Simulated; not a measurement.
This script makes the interaction energy of a dimer with the counterpoise correction of C₂H₃B, SMILES B1C=C1 with the DFT code, driven from Python.

`c2h3b_dimer.py`:
```python
'''Interaction energy of two C2H3B molecules, with the counterpoise correction.'''

import dft as az

FIRST = [
    ('B', (-0.8032, 0.0079, -0.1977)),
    ('C', (0.5875, -0.0913, -0.5658)),
    ('C', (0.2186, 0.0487, 0.7823)),
    ('H', (-1.92, 0.1295, -0.5049)),
    ('H', (1.3542, -0.2163, -1.3455)),
    ('H', (0.563, 0.1217, 1.8317)),
]
SECOND = [
    ('B', (3.794, -1.4332, 0.5971)),
    ('C', (3.6747, -0.032, 0.9161)),
    ('C', (2.9733, -0.9921, 1.6639)),
    ('H', (4.1645, -2.2755, -0.1167)),
    ('H', (3.9617, 1.012, 0.7184)),
    ('H', (2.2801, -1.1817, 2.5058)),
]

def energy(atoms, ghosts=()):
    molecule = az.Crystal.molecule()
    for symbol, xyz in atoms:
        molecule = molecule.atom(symbol, xyz)
    calc = (
        molecule.calculation()
        .basis(gaussian='cc-pVDZ')
        .functional('b3lyp', dispersion='d4')
    )
    deck = calc.input()
    if ghosts:
        deck = deck.set(az.key.basis.gaussian.ghost_atoms, [{'symbol': s, 'position_ang': list(xyz)} for s, xyz in ghosts])
    return az.Session.from_dict(deck).plan().execute().report['free_energy_ev']

# monomers in their own basis and in the basis of the dimer
both = energy(FIRST + SECOND)
alone = energy(FIRST) + energy(SECOND)
ghosted = energy(FIRST, SECOND) + energy(SECOND, FIRST)
print(f'dimer {both:.6f} eV')
print(f'interaction, uncorrected   {23.060548 * (both - alone):8.3f} kcal/mol')
print(f'interaction, counterpoise  {23.060548 * (both - ghosted):8.3f} kcal/mol')
print(f'basis-set superposition    {23.060548 * (alone - ghosted):8.3f} kcal/mol')
```

How large is the interaction at this pose, and how much of it is basis-set superposition?

Uncorrected it is -0.026 kcal/mol, with the counterpoise correction 0.585 kcal/mol; the difference, 0.611 kcal/mol, is the superposition error. The sign changes with the correction, so this basis doesn't settle it.

What the script printed:

Output of `python c2h3b_dimer.py`:
```text
dimer -5594.493473 eV
interaction, uncorrected     -0.026 kcal/mol
interaction, counterpoise     0.585 kcal/mol
basis-set superposition       0.611 kcal/mol
```

Notes:
- Total energies depend on the basis set; only differences at equal settings carry meaning.
- The dimer is a generated trial pose of unrelaxed monomers, not a minimum, so the figure is no binding energy, and the basis set is small.
- b3lyp holds the VWN-RPA fit, as in Gaussian; the form of ORCA and Turbomole is b3lyp5.
- Timing: 11 s on 1 thread of Arm Neoverse V1 (shared host), peak memory 0.27 GiB.
